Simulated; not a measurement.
# MgTi: candidate structures, part 4 of 4

Which of 2 starting structures gives the lowest energy for MgTi? Each is relaxed alike.

DFT PBE, scalar-relativistic, plane waves, PAW. The steps go on from the part before.

**8. Relaxing cell and atoms (candidate B)**


File input.yaml:

```yaml
crystal:
  lattice:
    - [0.0, 2.7012686688, 2.7012686688]
    - [2.7012686688, 0.0, 2.7012686688]
    - [2.7012686688, 2.7012686688, 0.0]
  atoms:
    - { symbol: Mg, position: [0.0, 0.0, 0.0] }
    - { symbol: Ti, position: [0.5, 0.5, 0.5] }
basis:
  ecutwfc: 420
kpoints:
  mp_grid: { grid: [18, 18, 18] }
hamiltonian:
  xc: pbe
scf:
  occupations: { method: gaussian, width: 0.1 }
output:
  forces: true
  stress: true
  eigenvalues: true
relax:
  adjacent_minimum: "off"
  f_tol: 0.01
  max_steps: 80
  cell: { stress_tol: 0.05 }
```

Run with:

```sh
> dft run input.yaml --threads 1 --pin off --max-ram 2560MiB --backend cpu --events-out ev --progress --plain --runs-dir out
```

The program printed:

```text
Warning: RAYON_NUM_THREADS=1 ignored (pool sized by the plan → 1); use --threads N
Engine: dft, x86_64-unknown-linux-gnu
Pseudopotentials: kind: paw
Pseudopotential: Mg, paw, valence charge 10, recommended cutoff 420 eV (normal), Mg.paw
Pseudopotential: Ti, paw, valence charge 12, recommended cutoff 420 eV (normal), Ti.paw
Functional definition: PBE
  parameter kappa = 0.804
  parameter beta = 0.06672455060314922
  exchange = pbe_x(kappa = kappa, mu = beta*pi^2/3)
  correlation = pbe_c(beta = beta)
Crystal: 2 atoms, lattice volume = 39.422 Å³
Basis set: ecut = 420 eV, 749 PW (Γ), exchange–correlation on 54×54×54 points (8 copies of the dense FFT grid, shifted against one another)
Bands: 15, of which v1, the nominal top of the filled ones, is band 11 counted from 1 (10 counted from 0)
Symmetry: 48 space group operations
Space group: Fm-3m (ITA 225), of the structure as read, at distance tolerance 3.4e-5 Å
k-points: 195 of 5832
Non-local potential: Mg, projectors of the file, l = 0: 3, l = 1: 2, l = 2: 1
Non-local potential: Ti, projectors of the file, l = 0: 3, l = 1: 2, l = 2: 3, l = 3: 1
PAW form: soft (Blöchl's): semilocal exchange-correlation on the pseudo side does not see the compensation charge
PAW one-centre angular grid: Mg, 110 points (default); XC on 64 Gauss nodes
PAW one-centre angular grid: Ti, 590 points (default); XC on 64 Gauss nodes
Initial density: superposition of atomic densities (neutral atoms: chi_scale 0, normalization atom), corrected by the library's trained network
Initial wavefunctions: pseudopotential atomic-orbital guess
Functional: x = pbe(κ = 0.804, μ = 0.2195149727645171), c = pbe(β = 0.06672455060314922)
SCF iter   1: F=—  HF=-4421.651285 eV  |F-HF|=—  |Δ(HF+E_count)|=         —  Δρ=7.99e-3  dr2=3.81e-2  ethr=1.77e-3  ⟨swp⟩=5.0  Hψ=13565  notcnv=0
preconditioner: auto → Kerker (q_TF=auto, 2.476 Å⁻¹)  [metal: Δε(μ)=0.015 eV  Ē_g=3.242 eV  σ=0.100 eV  W_gap=0.08  n_scr=14 (ndim 8)  ℏωp=14.5 eV  f_vac=0.000  D(μ)=3.10/eV (n_scr^D=26)]
SCF iter   2: F=—  HF=-4421.643470 eV  |F-HF|=—  |Δ(HF+E_count)|=   7.82e-3  Δρ=2.65e-3  dr2=1.59e-3  ethr=1.73e-4  ⟨swp⟩=2.1  Hψ=6080  notcnv=0
SCF iter   3: F=—  HF=-4421.643141 eV  |F-HF|=—  |Δ(HF+E_count)|=   3.29e-4  Δρ=1.46e-3  dr2=7.33e-4  ethr=7.24e-6  ⟨swp⟩=2.2  Hψ=4178  notcnv=0
SCF iter   4: F=—  HF=-4421.643032 eV  |F-HF|=—  |Δ(HF+E_count)|=   1.09e-4  Δρ=2.71e-4  dr2=2.11e-5  ethr=3.33e-6  ⟨swp⟩=2.0  Hψ=3441  notcnv=0
SCF iter   5: F=—  HF=-4421.643037 eV  |F-HF|=—  |Δ(HF+E_count)|=   4.99e-6  Δρ=5.15e-5  dr2=9.98e-7  ethr=9.57e-8  ⟨swp⟩=2.1  Hψ=4323  notcnv=0
SCF iter   6: F=-4421.643037 eV  HF=-4421.643037 eV  |F-HF|=3.50e-8  |Δ(HF+E_count)|=   5.82e-8  Δρ=1.42e-5  dr2=7.75e-8  ethr=4.55e-10  ⟨swp⟩=5.8  Hψ=12988  notcnv=0
SCF 1 converged in 6 iterations: F = -4421.643037 eV  dr2 = 7.75e-8
relax step   1: F+E_penalty+E_count = -4421.64303715 eV  Δ(F+E_penalty+E_count) = +0.000e0 eV  max|allowed force component| = 4.193e-29 eV/Å  Δτ_max = 0.0000 Å  P = +3.779 GPa  Ω = 39.422 Å³  (6 SCF iters, dr2 threshold 1.00e-7 eV, accepted)
Crystal: 2 atoms, lattice volume = 42.015 Å³
Basis set: ecut = 420 eV, 869 PW (Γ), exchange–correlation on 54×54×54 points (8 copies of the dense FFT grid, shifted against one another)
Initial density: handed on by an earlier stage of this run
Initial wavefunctions: those handed on with the density
iter 1 solved again at ethr=8.45e-6 eV; its pass at ethr=3.10e-3 eV (dr2=1.86e-3 eV) is discarded
SCF iter   1: F=—  HF=-4421.673199 eV  |F-HF|=—  |Δ(HF+E_count)|=         —  Δρ=1.89e-3  dr2=2.01e-3  ethr=8.45e-6  ⟨swp⟩=2.0  Hψ=17279  notcnv=0
preconditioner: auto → Kerker (q_TF=auto, 2.449 Å⁻¹)  [metal: Δε(μ)=0.005 eV  Ē_g=3.110 eV  σ=0.100 eV  W_gap=0.03  n_scr=14 (ndim 8)  ℏωp=14.0 eV  f_vac=0.000  D(μ)=3.47/eV (n_scr^D=50)]
SCF iter   2: F=—  HF=-4421.672610 eV  |F-HF|=—  |Δ(HF+E_count)|=   5.89e-4  Δρ=7.31e-4  dr2=2.91e-4  ethr=8.45e-6  ⟨swp⟩=2.1  Hψ=3651  notcnv=0
SCF iter   3: F=—  HF=-4421.672545 eV  |F-HF|=—  |Δ(HF+E_count)|=   6.48e-5  Δρ=4.42e-4  dr2=1.36e-4  ethr=1.32e-6  ⟨swp⟩=1.4  Hψ=3064  notcnv=0
SCF iter   4: F=—  HF=-4421.672483 eV  |F-HF|=—  |Δ(HF+E_count)|=   6.29e-5  Δρ=1.20e-4  dr2=9.06e-6  ethr=6.20e-7  ⟨swp⟩=2.5  Hψ=4184  notcnv=0
SCF iter   5: F=—  HF=-4421.672480 eV  |F-HF|=—  |Δ(HF+E_count)|=   2.97e-6  Δρ=3.58e-5  dr2=5.86e-7  ethr=4.12e-8  ⟨swp⟩=2.1  Hψ=3785  notcnv=0
SCF iter   6: F=-4421.672479 eV  HF=-4421.672479 eV  |F-HF|=1.64e-8  |Δ(HF+E_count)|=   1.63e-7  Δρ=7.81e-6  dr2=2.14e-8  ethr=9.09e-10  ⟨swp⟩=5.4  Hψ=13069  notcnv=0
SCF 2 converged in 6 iterations: F = -4421.672479 eV  dr2 = 2.14e-8
relax step   2: F+E_penalty+E_count = -4421.67247939 eV  Δ(F+E_penalty+E_count) = -2.944e-2 eV  max|allowed force component| = 2.095e-29 eV/Å  Δτ_max = 0.0000 Å  P = +0.056 GPa  Ω = 42.015 Å³  energy of the carried Pulay correction = -1.068e-4 eV  (6 SCF iters, dr2 threshold 2.00e-7 eV, accepted)
Crystal: 2 atoms, lattice volume = 42.057 Å³
iter 1 solved again at ethr=3.64e-9 eV; its pass at ethr=3.10e-3 eV (dr2=8.02e-7 eV) is discarded
SCF iter   1: F=—  HF=-4421.672490 eV  |F-HF|=—  |Δ(HF+E_count)|=         —  Δρ=3.47e-5  dr2=6.87e-7  ethr=3.64e-9  ⟨swp⟩=3.0  Hψ=16798  notcnv=0
preconditioner: auto → Kerker (q_TF=auto, 2.449 Å⁻¹)  [metal: Δε(μ)=0.005 eV  Ē_g=3.122 eV  σ=0.100 eV  W_gap=0.03  n_scr=14 (ndim 8)  ℏωp=14.0 eV  f_vac=0.000  D(μ)=3.46/eV (n_scr^D=50)]
SCF iter   2: F=—  HF=-4421.672486 eV  |F-HF|=—  |Δ(HF+E_count)|=   3.92e-6  Δρ=1.12e-5  dr2=6.77e-8  ethr=3.12e-9  ⟨swp⟩=2.1  Hψ=3733  notcnv=0
SCF iter   3: F=—  HF=-4421.672486 eV  |F-HF|=—  |Δ(HF+E_count)|=   1.25e-8  Δρ=7.00e-6  dr2=3.39e-8  ethr=3.59e-11  ⟨swp⟩=4.5  Hψ=10067  notcnv=0
SCF iter   4: F=-4421.672486 eV  HF=-4421.672486 eV  |F-HF|=1.34e-9  |Δ(HF+E_count)|=   1.30e-8  Δρ=2.03e-6  dr2=2.78e-9  ethr=3.59e-11  ⟨swp⟩=2.9  Hψ=10583  notcnv=0
SCF 3 converged in 4 iterations: F = -4421.672486 eV  dr2 = 2.78e-9
relax step   3: F+E_penalty+E_count = -4421.67248568 eV  Δ(F+E_penalty+E_count) = -6.289e-6 eV  max|allowed force component| = 1.341e-29 eV/Å  Δτ_max = 0.0000 Å  P = +0.005 GPa  Ω = 42.057 Å³  energy of the carried Pulay correction = -1.085e-4 eV  (4 SCF iters, dr2 threshold 7.90e-9 eV, accepted)
Initial wavefunctions: pseudopotential atomic-orbital guess (no wavefunctions were taken with the density)
iter 1 solved again at ethr=4.60e-8 eV; its pass at ethr=3.10e-3 eV (dr2=1.01e-5 eV) is discarded
SCF iter   1: F=—  HF=-4421.672507 eV  |F-HF|=—  |Δ(HF+E_count)|=         —  Δρ=2.33e-4  dr2=5.05e-7  ethr=4.60e-8  ⟨swp⟩=3.5  Hψ=22393  notcnv=0
SCF iter   2: F=—  HF=-4421.672562 eV  |F-HF|=—  |Δ(HF+E_count)|=   5.45e-5  Δρ=1.18e-4  dr2=1.41e-7  ethr=2.29e-9  ⟨swp⟩=1.7  Hψ=3209  notcnv=0
SCF iter   3: F=—  HF=-4421.672583 eV  |F-HF|=—  |Δ(HF+E_count)|=   2.10e-5  Δρ=6.42e-6  dr2=1.52e-8  ethr=6.43e-10  ⟨swp⟩=2.0  Hψ=3875  notcnv=0
SCF iter   4: F=—  HF=-4421.672583 eV  |F-HF|=—  |Δ(HF+E_count)|=   2.05e-9  Δρ=9.09e-7  dr2=2.53e-10  ethr=6.91e-11  ⟨swp⟩=2.0  Hψ=3889  notcnv=0
SCF iter   5: F=—  HF=-4421.672583 eV  |F-HF|=—  |Δ(HF+E_count)|=  1.91e-11  Δρ=2.12e-7  dr2=2.30e-11  ethr=1.15e-12  ⟨swp⟩=2.0  Hψ=4737  notcnv=0
SCF iter   6: F=-4421.672583 eV  HF=-4421.672583 eV  |F-HF|=2.73e-12  |Δ(HF+E_count)|=  7.28e-12  Δρ=6.34e-8  dr2=2.51e-12  ethr=1.00e-12  ⟨swp⟩=5.1  Hψ=11508  notcnv=0
SCF 4 converged in 6 iterations: F = -4421.672583 eV  dr2 = 2.51e-12
relax step   4: F+E_penalty+E_count = -4421.67258253 eV  Δ(F+E_penalty+E_count) = -9.685e-5 eV  max|allowed force component| = 5.588e-30 eV/Å  Δτ_max = 0.0000 Å  P = +0.007 GPa  Ω = 42.057 Å³  stress off target by 6.92e-3 GPa  SCF on the basis re-selected at this cell (its energy is not comparable with the rows above)  (6 SCF iters)
basis re-selected at this cell: Δ(F+E_penalty+E_count) = -9.685e-5 eV, ΔP = +0.002 GPa vs the last step (what re-selecting the basis moved, of the pressure what is left beyond the Pulay correction that the steps carried, after the strain that the cell walked since its last selection, with what the two solves' SCF thresholds leave and, on support functions, any second-order correction that the steps lacked; it is no measure of the basis error at this ecutwfc). This SCF's stress stands 6.92e-3 GPa from its target on what of the cell is left free (relax.cell.stress_tol is 5.00e-2 GPa) and its largest allowed force component is 5.59e-30 eV/Å (relax.f_tol is 1.00e-2 eV/Å): within both
SCF converged after 6 iterations
Free energy (F): -4421.672583 eV
Harris-Foulkes:  -4421.672583 eV  (|F-HF|=2.73e-12)
Internal energy: -4421.655281 eV  (E = F + TS)
E sigma→0 (E₀):  -4421.663932 eV
Entropy (-TS):   -0.017302 eV (-8.651 meV/atom)
Fermi energy:    8.180564 eV
--- Per-component energies (eV) ---
  E_band       = -546.089591
  E_kinetic    = 345.180757
  E_local      = -2574.740927  (includes V_loc(G=0)·N_el)
  E_nonlocal   = 106.655811
  E_hartree    = 966.090995
  E_xc         = -124.535358
  E_vxc        = -156.776043  (∫ρ·V_xc dr)
  E_paw        = -1340.144029  (= ΣΔE_a)
  E_vpaw       = -198.591229  (= ΣTr[D̂ρ^β])
  E_aug_tail   = 0.000113  (compensation charges beyond the density's cutoff)
  E_ewald      = -1800.162642
  E_smearing   = -0.017302  (= −TS)
  E_closure    = 0.000000  (closes the sum)
  Σ components = -4421.672583   (vs F -4421.672583, Δ=0.00e0)
--- Forces (eV/Å), atoms counted from 1 ---
  atom   1  Mg     0.00000000    -0.00000000    -0.00000000
  atom   2  Ti     0.00000000    -0.00000000     0.00000000
  max |Σ_I F_I| component: 1.41e-29 eV/Å
--- Stress (GPa, compression-positive) ---
        0.006923       0.000000       0.000000
        0.000000       0.006923       0.000000
        0.000000      -0.000000       0.006923
  P = ⅓ Tr σ = 0.0069 GPa (0.069 kbar)
--- Band table (eV; the first three rows and the last of 195) ---
  k-point 0: bands = ["-66.8630", "-48.9675", "-33.6204", "-33.6204", "-33.6204", "-25.2269", "-25.2269", "-25.2269", "2.0046", "8.3996", "8.3996", "8.3996", "8.7145", "8.7145", "15.6208"]
  k-point 1: bands = ["-66.8630", "-48.9674", "-33.6205", "-33.6204", "-33.6204", "-25.2279", "-25.2271", "-25.2271", "2.0541", "8.3649", "8.4144", "8.4144", "8.7036", "8.7036", "15.3187"]
  k-point 2: bands = ["-66.8630", "-48.9672", "-33.6207", "-33.6205", "-33.6205", "-25.2307", "-25.2276", "-25.2276", "2.2018", "8.2627", "8.4405", "8.4405", "8.6913", "8.6913", "14.5690"]
  k-point 194: bands = ["-66.8628", "-48.9645", "-33.6232", "-33.6229", "-33.6211", "-25.2482", "-25.2454", "-25.2406", "6.2291", "7.0227", "7.0758", "8.0929", "9.7218", "10.0197", "10.3036"]
--- Relaxed structure (3 steps of the walk, 3 accepted, 1 SCFs on fresh bases) ---
  F+E_penalty+E_count = -4421.67258253 eV   max|allowed force component| = 5.588e-30 eV/Å   (the final SCF, on the basis selected at the relaxed cell)
  cell:  # Å, volume = 42.0568 Å³
    - [-1.2101508578127028e-34, 2.760167115079744, 2.760167115079744]
    - [2.760167115079744, -2.9298389189149645e-34, 2.760167115079744]
    - [2.760167115079744, 2.760167115079744, -3.630452573438108e-34]
  atoms:
    - { symbol: Mg, position: [-3.2492230729784855e-37, -5.429040788790194e-47, 1.2996892293041122e-36] }
    - { symbol: Ti, position: [0.5, 0.5, 0.5] }
```

Wall time 48 s (1 thread of Intel Xeon Platinum 8259CL at 2.50GHz (Skylake/Cascade Lake), shared host); peak memory 0.47 GiB.

Relaxation path:

| step | E - E(step 1) (eV/cell) | largest force component (eV/Å) | pressure (GPa) | volume (Å³) |
| --- | --- | --- | --- | --- |
| 1 | 0.0000 | 0.0000 | 3.78 | 39.42 |
| 2 | -0.0294 | 0.0000 | 0.06 | 42.02 |
| 3 | -0.0294 | 0.0000 | 0.00 | 42.06 |
| 4 | -0.0295 | 0.0000 | 0.01 | 42.06 |

Step 1 is the start. Step 4 repeats the geometry before it on a plane-wave basis chosen anew for that cell, so its energy need not be comparable with the rows above.

Lengths and angles in the start's conventional setting:

|  | before | after | change |
| --- | --- | --- | --- |
| a (Å) | 5.403 | 5.520 | +2.2 % |
| b (Å) | 5.403 | 5.520 | +2.2 % |
| c (Å) | 5.403 | 5.520 | +2.2 % |
| volume (Å³/atom) | 19.71 | 21.03 | +6.7 % |
| shortest distance (Å) | 2.701 | 2.760 | +2.2 % |
| space group (0.01 Å) | Fm-3m | Fm-3m | same |

The run keeps the 48 symmetry operations of the start, so it could not have lowered the symmetry.

**9. Changed: dispersion d3bjatm, occupations.method fermi_dirac**

input.yaml, as its differences from that of step 8:

```diff
@@ -14,8 +14,9 @@
   xc: pbe
+  dispersion: d3bjatm
 scf:
-  occupations: { method: gaussian, width: 0.1 }
+  occupations: { method: fermi_dirac, width: 0.1 }
 output:
   forces: true
+  eigenvalues: true
   stress: true
-  eigenvalues: true
 relax:
```

Run with:

```sh
> dft run input.yaml --threads 1 --pin off --max-ram 2560MiB --backend cpu --events-out ev --progress --plain --runs-dir out
```

The program printed (excerpt; [...] marks lines left out):

```text
Warning: RAYON_NUM_THREADS=1 ignored (pool sized by the plan → 1); use --threads N
[...]
[... 4 set-up lines as earlier in the session ...]
[...]
Crystal: 2 atoms, lattice volume = 39.422 Å³
[...]
  cell:  # Å, volume = 40.1368 Å³
    - [1.4012273090462873e-34, 2.717507892465859, 2.717507892465859]
    - [2.717507892465859, -6.36949021326509e-35, 2.717507892465859]
    - [2.717507892465859, 2.717507892465859, -2.7517214560209024e-39]
  atoms:
    - { symbol: Mg, position: [-3.1331793922150973e-37, 4.061528841760312e-37, 2.901092029828794e-37] }
    - { symbol: Ti, position: [0.49999999999999994, 0.49999999999999994, 0.49999999999999994] }
```

It took 41 s on 1 thread of Intel Xeon Platinum 8259CL at 2.50GHz (Skylake/Cascade Lake), shared host; peak memory 0.47 GiB.

| run | ending | energy change | pressure (GPa) | gap (eV) | force (eV/Å) | cycles | time |
| --- | --- | --- | --- | --- | --- | --- | --- |
| step 8 | converged | 0 | 0.0 | 0.00 | 0.00 | - | 48 s |
| variant | converged | -383.3 meV/atom (σ→0) (offset of the dispersion model) | 0.0 | 0.00 | 0.00 | 17 | 41 s |

Changing the dispersion term and smearing moves the energy by -383.3 meV/atom (σ→0 values), and the final volume goes from 42.06 to 40.14 Å³.

**10. Relaxation repeated from the new cell (candidate B)**

input.yaml, as its differences from that of step 8:

```diff
@@ -2,5 +2,5 @@
   lattice:
-    - [0.0, 2.7012686688, 2.7012686688]
-    - [2.7012686688, 0.0, 2.7012686688]
-    - [2.7012686688, 2.7012686688, 0.0]
+    - [0.0, 2.7601671151, 2.7601671151]
+    - [2.7601671151, 0.0, 2.7601671151]
+    - [2.7601671151, 2.7601671151, 0.0]
   atoms:
```

Run with:

```sh
> dft run input.yaml --threads 1 --pin off --max-ram 2560MiB --backend cpu --events-out ev --progress --plain --runs-dir out
```

The program printed (excerpt; [...] marks lines left out):

```text
Warning: RAYON_NUM_THREADS=1 ignored (pool sized by the plan → 1); use --threads N
[...]
[... 4 set-up lines as earlier in the session ...]
[...]
Crystal: 2 atoms, lattice volume = 42.057 Å³
[...]
--- Relaxed structure (1 steps of the walk, 1 accepted, 1 SCFs on fresh bases) ---
  F+E_penalty+E_count = -4421.67258253 eV   max|allowed force component| = 6.179e-30 eV/Å   (the final SCF, on the basis selected at the relaxed cell)
  cell:  # Å, volume = 42.0568 Å³
    - [0.0, 2.7601671151, 2.7601671151]
    - [2.7601671151, 0.0, 2.7601671151]
    - [2.7601671151, 2.7601671151, 0.0]
  atoms:
    - { symbol: Mg, position: [0.0, 0.0, 0.0] }
    - { symbol: Ti, position: [0.5, 0.5, 0.5] }
```

Wall time 23 s (1 thread of Intel Xeon Platinum 8259CL at 2.50GHz (Skylake/Cascade Lake), shared host); peak memory 0.48 GiB.

Step by step:

| step | energy from step 1 (eV/cell) | largest force component (eV/Å) | pressure (GPa) | volume (Å³) |
| --- | --- | --- | --- | --- |
| 1 | 0.0000 | 0.0000 | 0.01 | 42.06 |
| 2 | 0.0000 | 0.0000 | 0.01 | 42.06 |

Step 1 is the start. Step 2 repeats the geometry before it on a plane-wave basis chosen anew for that cell, so its energy need not be comparable with the rows above.

Lengths and angles in the start's conventional setting:

|  | before | after | change |
| --- | --- | --- | --- |
| a (Å) | 5.520 | 5.520 | 0.0 % |
| b (Å) | 5.520 | 5.520 | 0.0 % |
| c (Å) | 5.520 | 5.520 | 0.0 % |
| volume (Å³/atom) | 21.03 | 21.03 | 0.0 % |
| shortest distance (Å) | 2.760 | 2.760 | 0.0 % |
| space group (0.01 Å) | Fm-3m | Fm-3m | same |

Forces and stress were held to the start's 48 operations: a distortion of lower symmetry was not tested.

**11. Changing settings: ecutwfc 500 eV, mixing.algorithm msr1, mixing.beta 0.2**

input.yaml, as its differences from that of step 10:

```diff
@@ -9,3 +9,3 @@
 basis:
-  ecutwfc: 420
+  ecutwfc: "500 eV"
 kpoints:
@@ -16,10 +16,6 @@
   occupations: { method: gaussian, width: 0.1 }
+  mixing: { algorithm: msr1, beta: 0.2 }
 output:
   forces: true
+  eigenvalues: true
   stress: true
-  eigenvalues: true
-relax:
-  adjacent_minimum: "off"
-  f_tol: 0.01
-  max_steps: 80
-  cell: { stress_tol: 0.05 }
```

Run with:

```sh
> dft run input.yaml --threads 1 --pin off --max-ram 2560MiB --backend cpu --events-out ev --progress --plain --runs-dir out
```

The program printed (excerpt; [...] marks lines left out):

```text
Warning: RAYON_NUM_THREADS=1 ignored (pool sized by the plan → 1); use --threads N
[...]
[... 4 set-up lines as earlier in the session ...]
[...]
Crystal: 2 atoms, lattice volume = 42.057 Å³
[...]
  atom   2  Ti     0.00000000     0.00000000    -0.00000000
[...]
--- Stress (GPa, compression-positive) ---
        0.004358       0.000000      -0.000000
        0.000000       0.004358       0.000000
        0.000000      -0.000000       0.004358
  P = ⅓ Tr σ = 0.0044 GPa (0.044 kbar)
--- Band table (eV; the first three rows and the last of 195) ---
  k-point 0: bands = ["-66.8647", "-48.9683", "-33.6223", "-33.6223", "-33.6223", "-25.2276", "-25.2276", "-25.2276", "2.0043", "8.3994", "8.3994", "8.3994", "8.7141", "8.7141", "15.6204"]
[...]
```

Wall time 13 s (1 thread of Intel Xeon Platinum 8259CL at 2.50GHz (Skylake/Cascade Lake), shared host); peak memory 0.47 GiB.

| run | ending | energy change | pressure (GPa) | gap (eV) | force (eV/Å) | cycles | time |
| --- | --- | --- | --- | --- | --- | --- | --- |
| step 10 | converged | 0 | 0.0 | 0.00 | 0.00 | - | 23 s |
| variant | converged | -0.4 meV/atom | 0.0 | 0.00 | 0.00 | 7 | 13 s |

Changing the cutoff and mixing hardly moves the energy: -0.4 meV/atom.

**12. Results**

The summary covers parts 1 to 4.

Formation energies count from the elements, computed with the same settings in runs not shown here.

| candidate | start | space group at the end | atoms | volume (Å³/atom) | energy above the lowest (meV/atom) | gap on the mesh (eV) | formation energy (eV/atom) |
| --- | --- | --- | --- | --- | --- | --- | --- |
| A | MnP type (Pnma, No. 62) | Pnma | 8 | 20.41 | 0.0 | 0.00 | +0.294 |
| B | rock salt type (Fm-3m, No. 225) | Fm-3m | 2 | 21.03 | 608.2 | 0.00 | +0.902 |

What this shows: The lowest is A, in Pnma; B follows 608 meV/atom higher. Other structures, not tried here, may lie lower. The lowest formation energy here, +0.29 eV/atom, is positive, so the elements lie lower than the structures tried; another structure of the compound can lie lower.
